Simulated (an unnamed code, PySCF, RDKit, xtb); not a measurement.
# Isomers of C3H8AlCl, a sample narrowed down

A sample of isomers of C3H8AlCl is drawn. Aim: find which of them has the lowest free energy at 298.15 K, then its properties. The sample is small against all isomers, and the most stable one of this formula need not be in it.

Plan: many cheap relaxations first (GFN2-xTB), then density-functional screening, relaxation at B3LYP/def2-SVP, vibrations (at GFN2-xTB) and a final energy. The numbers are computed, not measured.

2 further runs of the same task are left out: 2 set aside as unsound or not needed.

### 1 Candidates

Isomers were taken from a list of plausible structures; this is a sample, not all of them. That gives 4 candidates.

```tsv
label	SMILES	spin
c008	[CH3][Al]([CH3])[CH2]Cl	singlet
c121	[CH3][AlH][C@@H](C)Cl	singlet
c490	C[CH2][Al]([CH3])[Cl]	singlet
c682	C[CH2][AlH][CH2]Cl	singlet
```

Candidates are built by distance geometry, with a force field where one applies, in up to four conformers (letters a to d).

### 2 Cheap relaxation of all starts

All 13 starts are relaxed the same way. One of them, c121c (taken from a list of positional isomers, embedded by distance geometry and UFF), in full:

start.xyz reads:

```xyz
13
c121c
C      1.412778     1.069471     0.799925
C     -0.748607    -0.986006    -0.983251
C     -1.503897    -0.507075    -2.185654
Al     1.014981    -0.043522    -0.827741
Cl    -0.460500    -2.738170    -1.078511
H      2.384512     1.519760     0.697965
H      1.314422     0.426836     1.713641
H      0.630416     1.840034     0.928151
H      2.056365    -0.175427    -1.952540
H     -1.356577    -0.764277    -0.062813
H     -1.710476     0.584264    -2.145035
H     -2.472406    -1.017630    -2.299554
H     -0.887666    -0.719353    -3.131259
```

The run is started by

```sh
$ xtb start.xyz --gfn 2 --opt
```

Output, shortened:

```text
* xtb version 6.7.1
[...]
          :  # basis functions                  40          :
[...]
          :  # electrons                        30          :
[...]
          :  Hamiltonian                  GFN2-xTB          :
[...]
          :  net charge                          0          :
          :  unpaired electrons                  0          :
[...]
   *** convergence criteria satisfied after 15 iterations ***
[...]
   *** GEOMETRY OPTIMIZATION CONVERGED AFTER 37 ITERATIONS ***
[...]
   *** convergence criteria satisfied after 3 iterations ***
[...]
         ::                     SUMMARY                     ::
         :::::::::::::::::::::::::::::::::::::::::::::::::::::
         :: total energy             -16.106365900614 Eh    ::
         :: gradient norm              0.000497827799 Eh/a0 ::
         :: HOMO-LUMO gap              4.889112595210 eV    ::
         ::.................................................::
         :: SCC energy               -16.265545147991 Eh    ::
         :: -> isotropic ES            0.031143193130 Eh    ::
         :: -> anisotropic ES          0.002885643379 Eh    ::
         :: -> anisotropic XC          0.003280807526 Eh    ::
         :: -> dispersion             -0.007528826824 Eh    ::
         :: repulsion energy           0.159179247377 Eh    ::
         :: add. restraining           0.000000000000 Eh    ::
         :: total charge              -0.000000000000 e     ::
         :::::::::::::::::::::::::::::::::::::::::::::::::::::
[...]
        15        2.0000           -0.3752941             -10.2123 (HOMO)
        16                         -0.1956225              -5.3232 (LUMO)
[...]
     #   Z          covCN         q      C6AA      α(0)
     1   6 C        3.609    -0.218    25.474     7.290
     2   6 C        3.605    -0.074    22.493     6.854
     3   6 C        3.777    -0.101    22.457     6.752
     4  13 Al       3.315     0.295    95.017    19.863
     5  17 Cl       1.657    -0.090   101.976    15.450
     6   1 H        0.924     0.044     2.400     2.423
     7   1 H        0.924     0.056     2.251     2.346
     8   1 H        0.924     0.059     2.206     2.323
     9   1 H        0.882    -0.156     8.028     4.435
    10   1 H        0.924     0.041     2.441     2.443
    11   1 H        0.925     0.049     2.335     2.389
    12   1 H        0.924     0.040     2.451     2.448
    13   1 H        0.924     0.056     2.249     2.345
[...]
     #   Z sym  total        # sym  WBO       # sym  WBO       # sym  WBO
 ---------------------------------------------------------------------------
     1   6 C    3.914 --     4 Al   1.041     6 H    0.930     7 H    0.921
                             8 H    0.917
     2   6 C    3.638 --     3 C    1.031    10 H    0.957     5 Cl   0.800
                             4 Al   0.774
     3   6 C    3.995 --     2 C    1.031    12 H    0.980    11 H    0.970
                            13 H    0.970
     4  13 Al   3.551 --     1 C    1.041     9 H    0.875     2 C    0.774
                             5 Cl   0.566
     5  17 Cl   1.434 --     2 C    0.800     4 Al   0.566
     6   1 H    0.997 --     1 C    0.930
     7   1 H    0.996 --     1 C    0.921
     8   1 H    0.996 --     1 C    0.917
     9   1 H    0.976 --     4 Al   0.875
[...]
molecular dipole:
                 x           y           z       tot (Debye)
 q only:       -0.252       0.325       0.017
   full:       -0.324       0.246       0.193       1.144
molecular quadrupole (traceless):
[...]
          | TOTAL ENERGY              -16.106365900614 Eh   |
          | GRADIENT NORM               0.000497827799 Eh/α |
          | HOMO-LUMO GAP               4.889112595210 eV   |
           -------------------------------------------------
[...]
```

### 3 What the search left

13 of the 13 relaxations converged; 2 ended on a minimum already found. 11 distinct structures remain:

```tsv
label	start	SMILES after	spin	energy (kcal/mol)	note
c490b	drawn	C[CH2][Al]([CH3])[Cl]	singlet	0.0	
c490a	drawn	C[CH2][Al]([CH3])[Cl]	singlet	0.1	
c490c	drawn	C[CH2][Al]([CH3])[Cl]	singlet	0.6	
c121c	drawn	[CH3][CH]1[Cl][AlH]1[CH3] ‡	singlet	34.4	bonds changed
c121a	drawn	[CH3][CH]1[Cl][AlH]1[CH3] ‡	singlet	34.8	bonds changed
c682d	drawn	[CH3][CH2][AlH]1[CH2][Cl]1 ‡	singlet	41.2	bonds changed
c682a	drawn	[CH3][CH2][AlH]1[CH2][Cl]1 ‡	singlet	42.0	bonds changed
c682b	drawn	[CH3][CH2][AlH]1[CH2][Cl]1 ‡	singlet	42.1	bonds changed
c682c	drawn	[CH3][CH2][AlH]1[CH2][Cl]1 ‡	singlet	42.2	bonds changed
c008a	drawn	[CH3][Al]1([CH3])[CH2][Cl]1 ‡	singlet	48.5	bonds changed
c008b	drawn	[CH3][Al]1([CH3])[CH2][Cl]1 ‡	singlet	55.4	bonds changed
```

‡ marks the bonded skeleton alone, with all bonds drawn single: no Lewis structure was assigned that passes a check against the bond lengths.

### 4 Screening with a density functional

A choice of the minima (the low ones first, few conformers of a pattern, up to a cap) and the lowest that fell apart get a single point at r2SCAN-D4/def2-SVP on the tight-binding geometry, and one at HF/STO-3G for comparison. The lowest singlets are also tried as triplets at the same geometry (label ending in t). Within 40 kcal/mol but not screened, among others: c490c. The first, c490b:

input.yaml reads:

```yaml
crystal:
  periodic: [false, false, false]
  atoms:
    - symbol: C
      position_ang: [-1.541020, -0.480841, -0.920186]
    - symbol: C
      position_ang: [-1.196936, 0.417494, 0.275694]
    - symbol: C
      position_ang: [2.185060, -0.216471, -0.536854]
    - symbol: Al
      position_ang: [0.776411, 0.655601, 0.572221]
    - symbol: Cl
      position_ang: [1.358919, 1.835935, 2.126525]
    - symbol: H
      position_ang: [-1.110115, -1.472235, -0.793146]
    - symbol: H
      position_ang: [-1.142948, -0.062814, -1.842808]
    - symbol: H
      position_ang: [-2.619797, -0.590885, -1.035515]
    - symbol: H
      position_ang: [-1.682782, 1.395929, 0.139149]
    - symbol: H
      position_ang: [-1.666497, 0.000862, 1.180221]
    - symbol: H
      position_ang: [2.572072, -1.123798, -0.061993]
    - symbol: H
      position_ang: [1.840298, -0.508390, -1.530658]
    - symbol: H
      position_ang: [3.046480, 0.446866, -0.668917]
basis:
  gaussian: {orbitals: def2-SVP}
hamiltonian: {xc: {name: r2SCAN}, dispersion: d4}
scf: {lower_state_search: "off"}
output: {orbitals: {seedname: orbitals}}
```

The run is started by

```sh
$ dft run input.yaml --threads 2 --pin off --max-ram 5220MiB --events-out events.jsonl --progress --plain --runs-dir runs
```

Output, shortened:

```text
Warning: RAYON_NUM_THREADS=2 ignored (pool sized by the plan → 2); use --threads N
Functional definition: r2SCAN
  name "r2SCAN"
[...]
1326 factors; their error is unknown
[...]
mean field -22351.50105038 eV, -821.4025132099 hartree, gradient 5.4e-6 eV, S^2 0.000000; 0 other end points of the search recorded, 0 dependent functions left out
reference -22351.50106197 eV, -821.4025136359 hartree; 28, 28 occupied and 90, 90 virtual orbitals, 1326 factors
Total energy: -22351.56803295 eV, -821.4049747739 hartree
Checks for a lower state left out: stability, starts, cluster_reference, orbital_swaps, neighbouring_geometries, increment
```

Wall time 4.8 s (2 threads of Intel Xeon at 2.50GHz (Skylake/Cascade Lake), shared host); peak memory 0.15 GiB.

Relative energies in kcal/mol, each column from its lowest structure that stays in one piece:

```tsv
label	SMILES	spin	GFN2-xTB	HF/STO-3G	r2SCAN-D4/def2-SVP
c490b	C[CH2][Al]([CH3])[Cl]	singlet	0.0	0.0	0.0
c490a	C[CH2][Al]([CH3])[Cl]	singlet	0.1	0.1	0.1
c121c	[CH3][CH]1[Cl][AlH]1[CH3] ‡	singlet	34.4	68.0	53.1
c121a	[CH3][CH]1[Cl][AlH]1[CH3] ‡	singlet	34.8	67.6	53.2
c490bt	C[CH2][Al]([CH3])[Cl]	triplet	–	–	111.1
c121ct	[CH3][CH]1[Cl][AlH]1[CH3] ‡	triplet	–	–	163.8
```

‡ marks the bonded skeleton alone, with all bonds drawn single: no Lewis structure was assigned that passes a check against the bond lengths.


### 5 Relaxing the best candidates

The first, c490b:

Edit input.yaml of step 4 so:

```diff
@@ -31,4 +31,4 @@
   gaussian: {orbitals: def2-SVP}
-hamiltonian: {xc: {name: r2SCAN}, dispersion: d4}
+hamiltonian: {xc: {name: B3LYP}}
 scf: {lower_state_search: "off"}
-output: {orbitals: {seedname: orbitals}}
+relax: {f_tol: 0.006}
```

The run is started by

```sh
$ dft run input.yaml --threads 2 --pin off --max-ram 5220MiB --events-out events.jsonl --progress --plain --runs-dir runs
```

Output, shortened:

```text
Warning: RAYON_NUM_THREADS=2 ignored (pool sized by the plan → 2); use --threads N
[...]
Functional definition: B3LYP
  name "B3LYP"
[...]
1269 factors; integrals over basis functions are off by at most 4.0e-4 eV
[...]
mean field -22356.16500927 eV, -821.5739105379 hartree, gradient 2.9e-6 eV, S^2 0.000000; 0 other end points of the search recorded, 0 dependent functions left out
[...]
reference -22356.16527251 eV, -821.5739202118 hartree; 28, 28 occupied and 90, 90 virtual orbitals, 1269 factors
relax step   1: F+E_penalty+E_count = -22356.16500927 eV  Δ(F+E_penalty+E_count) = +0.000e0 eV  max|allowed force component| = 1.516e0 eV/Å  Δτ_max = 0.0000 Å  (14 SCF iters, accepted)
[...]
relax step   6: F+E_penalty+E_count = -22356.29844144 eV  Δ(F+E_penalty+E_count) = -1.082e-4 eV  max|allowed force component| = 3.514e-3 eV/Å  Δτ_max = 0.0094 Å  (12 SCF iters, accepted)
[...]
Atom 4 at     1.349618     1.857757     2.167483 Å, force    -0.001234     0.000355     0.001235 eV/Å
Atom 5 at    -1.207232    -1.520711    -0.846251 Å, force    -0.000144    -0.000055     0.000149 eV/Å
Atom 6 at    -1.230592    -0.098794    -1.900645 Å, force     0.000154    -0.000136    -0.000162 eV/Å
Atom 7 at    -2.691386    -0.566300    -1.012786 Å, force    -0.000014     0.000393     0.000265 eV/Å
Atom 8 at    -1.593593     1.404409     0.152557 Å, force    -0.000193     0.000117    -0.000438 eV/Å
Atom 9 at    -1.577277     0.004688     1.192821 Å, force    -0.000348    -0.000198    -0.000205 eV/Å
Atom 10 at     2.587506    -1.093997    -0.005524 Å, force     0.000736     0.000322     0.000067 eV/Å
Atom 11 at     1.875418    -0.507573    -1.522863 Å, force     0.000900    -0.000328     0.000065 eV/Å
Atom 12 at     3.070495     0.486925    -0.638480 Å, force    -0.000133     0.000795     0.000316 eV/Å
Dipole moment:    -0.117230    -0.231498    -0.301567 e Å
Checks for a lower state left out: stability, starts, cluster_reference, orbital_swaps, neighbouring_geometries, increment
```

It took 61 s on 2 threads of Intel Xeon at 2.50GHz (Skylake/Cascade Lake), shared host; peak memory 0.24 GiB.

Energy change by step (eV): 0.0000, -0.1233, -0.1316, -0.1328, -0.1333, -0.1334, -0.1335.

After the run. Bond lengths: C1–C2 1.538 Å, C2–Al4 1.965 Å, C3–Al4 1.955 Å, Al4–Cl5 2.132 Å, C1–H6 1.103 Å, C1–H7 1.103 Å, C1–H8 1.104 Å, C2–H9 1.107 Å, C2–H10 1.107 Å, C3–H11 1.105 Å, C3–H12 1.103 Å, C3–H13 1.102 Å. Some angles: C1–C2–Al4 117.2°, C2–Al4–C3 126.5°, C2–Al4–Cl5 116.3°, C3–Al4–Cl5 117.1°, C1–C2–H9 110.4°, C1–C2–H10 110.4°, Al4–C2–H9 107.1°, Al4–C2–H10 107.0°, C2–C1–H6 112.0°, C2–C1–H7 112.0°.

### 6 Ranking at B3LYP/def2-SVP

```tsv
label	spin	r2SCAN-D4/def2-SVP (kcal/mol)	B3LYP/def2-SVP, relaxed (kcal/mol)	time
c490b	singlet	0.0	0.0	61 s
c121c	singlet	53.1	50.2	2.8 min
c121a	singlet	53.2	50.4	3.3 min
```

c490b: Bond lengths: C1–C2 1.538 Å, C2–Al4 1.965 Å, C3–Al4 1.955 Å, Al4–Cl5 2.132 Å, C1–H6 1.103 Å, C1–H7 1.103 Å, C1–H8 1.104 Å, C2–H9 1.107 Å, C2–H10 1.107 Å, C3–H11 1.105 Å, C3–H12 1.103 Å, C3–H13 1.102 Å. Some angles: C1–C2–Al4 117.2°, C2–Al4–C3 126.5°, C2–Al4–Cl5 116.3°, C3–Al4–Cl5 117.1°, C1–C2–H9 110.4°, C1–C2–H10 110.4°, Al4–C2–H9 107.1°, Al4–C2–H10 107.0°, C2–C1–H6 112.0°, C2–C1–H7 112.0°.

c121c: Bond lengths: C2–C3 1.508 Å, C1–Al4 1.960 Å, C2–Al4 1.984 Å, C2–Cl5 1.952 Å, C1–H6 1.105 Å, C1–H7 1.104 Å, C1–H8 1.103 Å, Al4–H9 1.587 Å, C2–H10 1.099 Å, C3–H11 1.105 Å, C3–H12 1.103 Å, C3–H13 1.101 Å. Some angles: C3–C2–Al4 125.8°, C3–C2–Cl5 109.5°, Al4–C2–Cl5 78.6°, C1–Al4–C2 120.6°, C2–C3–H11 107.3°, C2–C3–H12 113.3°, C2–C3–H13 112.4°, C3–C2–H10 112.4°, Al4–C2–H10 118.2°, Cl5–C2–H10 101.6°.

c121a: Bond lengths: C2–C3 1.509 Å, C1–Al4 1.961 Å, C2–Al4 1.985 Å, C2–Cl5 1.951 Å, C1–H6 1.103 Å, C1–H7 1.105 Å, C1–H8 1.104 Å, Al4–H9 1.585 Å, C2–H10 1.099 Å, C3–H11 1.105 Å, C3–H12 1.103 Å, C3–H13 1.101 Å. Some angles: C3–C2–Al4 126.6°, C3–C2–Cl5 109.5°, Al4–C2–Cl5 78.7°, C1–Al4–C2 120.0°, C2–C3–H11 107.4°, C2–C3–H12 113.3°, C2–C3–H13 112.5°, C3–C2–H10 112.3°, Al4–C2–H10 117.5°, Cl5–C2–H10 101.6°.

### 7 Harmonic analysis of the finalists

The lowest few in one piece go on as finalists. In this search the thermal terms come from GFN2-xTB at its own nearest minimum. The first, c490b:

start.xyz reads:

```xyz
13
c490b
C     -1.593152    -0.491164    -0.935507
C     -1.155417     0.391869     0.245097
C      2.209711    -0.191797    -0.520716
Al     0.775046     0.621942     0.528546
Cl     1.349618     1.857757     2.167483
H     -1.207232    -1.520711    -0.846251
H     -1.230592    -0.098794    -1.900645
H     -2.691386    -0.566300    -1.012786
H     -1.593593     1.404409     0.152557
H     -1.577277     0.004688     1.192821
H      2.587506    -1.093997    -0.005524
H      1.875418    -0.507573    -1.522863
H      3.070495     0.486925    -0.638480
```

The run is started by

```sh
$ xtb start.xyz --gfn 2 --ohess tight
```

Output, shortened:

```text
* xtb version 6.7.1
[...]
          :  # basis functions                  40          :
[...]
          :  # electrons                        30          :
[...]
          :  Hamiltonian                  GFN2-xTB          :
[...]
          :  net charge                          0          :
          :  unpaired electrons                  0          :
[...]
   *** convergence criteria satisfied after 15 iterations ***
[...]
   *** GEOMETRY OPTIMIZATION CONVERGED AFTER 13 ITERATIONS ***
[...]
   *** convergence criteria satisfied after 3 iterations ***
[...]
         ::                     SUMMARY                     ::
         :::::::::::::::::::::::::::::::::::::::::::::::::::::
         :: total energy             -16.161276490305 Eh    ::
         :: gradient norm              0.000123905701 Eh/a0 ::
         :: HOMO-LUMO gap              4.077003644446 eV    ::
         ::.................................................::
         :: SCC energy               -16.335274471646 Eh    ::
         :: -> isotropic ES            0.032720200943 Eh    ::
         :: -> anisotropic ES          0.003153226515 Eh    ::
         :: -> anisotropic XC          0.001599364513 Eh    ::
         :: -> dispersion             -0.006722777761 Eh    ::
         :: repulsion energy           0.173997981341 Eh    ::
         :: add. restraining           0.000000000000 Eh    ::
         :: total charge               0.000000000000 e     ::
         :::::::::::::::::::::::::::::::::::::::::::::::::::::
[...]
        15        2.0000           -0.3699712             -10.0674 (HOMO)
        16                         -0.2201441              -5.9904 (LUMO)
[...]
molecular dipole:
                 x           y           z       tot (Debye)
 q only:       -0.125      -0.405      -0.541
   full:       -0.142      -0.430      -0.563       1.837
molecular quadrupole (traceless):
[...]
          | TOTAL ENERGY              -16.161276490308 Eh   |
          | TOTAL ENTHALPY            -16.052626309866 Eh   |
          | TOTAL FREE ENERGY         -16.097036617894 Eh   |
          | GRADIENT NORM               0.000123937371 Eh/α |
[...]
```

Hardware: 2 threads of Intel Xeon at 2.50GHz (Skylake/Cascade Lake), shared host.

### 8 Thermal terms of the finalists

As xtb prints them, at 298.15 K, with its own treatment of low modes:

```tsv
label	SMILES	spin	lowest mode (cm⁻¹)	zero-point (kcal/mol)	G − E (kcal/mol)
c490b	C[CH2][Al]([CH3])[Cl]	singlet	29	61.9	40.3
c121c	[CH3][CH]1[Cl][AlH]1[CH3] ‡	singlet	72	59.3	38.6
c121a	[CH3][CH]1[Cl][AlH]1[CH3] ‡	singlet	53	59.4	38.5
```

‡ marks the bonded skeleton alone, with all bonds drawn single: no Lewis structure was assigned that passes a check against the bond lengths.

### 9 Energies at the top level

Single points at CCSD(T)/def2-SVP + MP2/def2-TZVPP - MP2/def2-SVP on the refined geometries decide the order.

c490b, CCSD(T)/def2-SVP:

input.yaml reads:

```yaml
crystal:
  periodic: [false, false, false]
  atoms:
    - {symbol: C, position_ang: [-1.593152, -0.491164, -0.935507]}
    - {symbol: C, position_ang: [-1.155417, 0.391869, 0.245097]}
    - {symbol: C, position_ang: [2.209711, -0.191797, -0.520716]}
    - {symbol: Al, position_ang: [0.775046, 0.621942, 0.528546]}
    - {symbol: Cl, position_ang: [1.349618, 1.857757, 2.167483]}
    - {symbol: H, position_ang: [-1.207232, -1.520711, -0.846251]}
    - {symbol: H, position_ang: [-1.230592, -0.098794, -1.900645]}
    - {symbol: H, position_ang: [-2.691386, -0.566300, -1.012786]}
    - {symbol: H, position_ang: [-1.593593, 1.404409, 0.152557]}
    - {symbol: H, position_ang: [-1.577277, 0.004688, 1.192821]}
    - {symbol: H, position_ang: [2.587506, -1.093997, -0.005524]}
    - {symbol: H, position_ang: [1.875418, -0.507573, -1.522863]}
    - {symbol: H, position_ang: [3.070495, 0.486925, -0.638480]}
basis:
  gaussian:
    orbitals: def2-SVP
correlation:
  method: ccsd_t
  frozen_orbitals: {C: 1, Cl: 5, H: 0, Al: 5}
```

The run is started by

```sh
$ dft run input.yaml --threads 2 --pin off --max-ram 5220MiB --events-out events.jsonl --progress --plain --runs-dir runs
```

Output, shortened:

```text
Warning: RAYON_NUM_THREADS=2 ignored (pool sized by the plan → 2); use --threads N
Functional definition: HF
  name "HF"
[...]
1177 factors; integrals over basis functions are off by at most 1.1e-3 eV
[...]
mean field -22298.69791180 eV, -819.4620336583 hartree, gradient 3.3e-6 eV, S^2 0.000000; 0 other end points of the search recorded, 0 dependent functions left out
13 core orbitals not correlated: weight in the atoms' cores, before any rotation towards them, 1.000 or more for the frozen orbitals, at most 0.000 for the correlated occupied ones
reference -22298.69791180 eV, -819.4620336583 hartree; 15, 15 occupied and 90, 90 virtual orbitals, 1177 factors
second order -17.09700779 eV of doubles, -0.00000000 eV of singles
cycle   1  -18.33853621 eV  change    -1.2e0 eV  update   8.2e-2
[...]
cycle   8  -18.84532319 eV  change   -9.2e-6 eV  update   2.7e-5
perturbative correction -0.50099423 eV, -0.0184111984 hartree
Total energy: -22318.04422922 eV, -820.1729977102 hartree
```

It took 25 s on 2 threads of Intel Xeon at 2.50GHz (Skylake/Cascade Lake), shared host; peak memory 0.6 GiB.

### 10 c490b at MP2/def2-TZVPP

Edit input.yaml of step 9 so:

```diff
@@ -17,6 +17,3 @@
 basis:
-  gaussian:
-    orbitals: def2-SVP
-correlation:
-  method: ccsd_t
-  frozen_orbitals: {C: 1, Cl: 5, H: 0, Al: 5}
+  gaussian: {orbitals: def2-TZVPP}
+correlation: {method: mp2, frozen_orbitals: {C: 1, Cl: 5, H: 0, Al: 5}}
```

The run is started by

```sh
$ dft run input.yaml --threads 2 --pin off --max-ram 5220MiB --events-out events.jsonl --progress --plain --runs-dir runs
```

Output:

```text
Warning: RAYON_NUM_THREADS=2 ignored (pool sized by the plan → 2); use --threads N
[... 2 set-up lines as earlier in the session ...]
  exchange = exact_x
  correlation = 0
1665 factors; integrals over basis functions are off by at most 1.2e-3 eV
mean field evaluation 1: about -22304.7817 eV, gradient 3.8e1 eV
mean field evaluation 2: about -22304.9303 eV, gradient 3.8e1 eV
mean field evaluation 4: about -22308.7157 eV, gradient 3.3e0 eV
mean field evaluation 8: about -22308.7679 eV, gradient 2.2e-1 eV
mean field -22308.76813587 eV, -819.8321075672 hartree, gradient 2.4e-6 eV, S^2 0.000000; 0 other end points of the search recorded, 0 dependent functions left out
13 core orbitals not correlated: weight in the atoms' cores, before any rotation towards them, 1.000 or more for the frozen orbitals, at most 0.000 for the correlated occupied ones
reference -22308.76813587 eV, -819.8321075672 hartree; 15, 15 occupied and 261, 261 virtual orbitals, 1665 factors
second order -21.72560619 eV of doubles, -0.00000000 eV of singles
Total energy: -22330.49374206 eV, -820.6305088685 hartree
```

Wall time 23 s (2 threads of Intel Xeon at 2.50GHz (Skylake/Cascade Lake), shared host); peak memory 0.76 GiB.

(Part 1 of 2 ends here.)
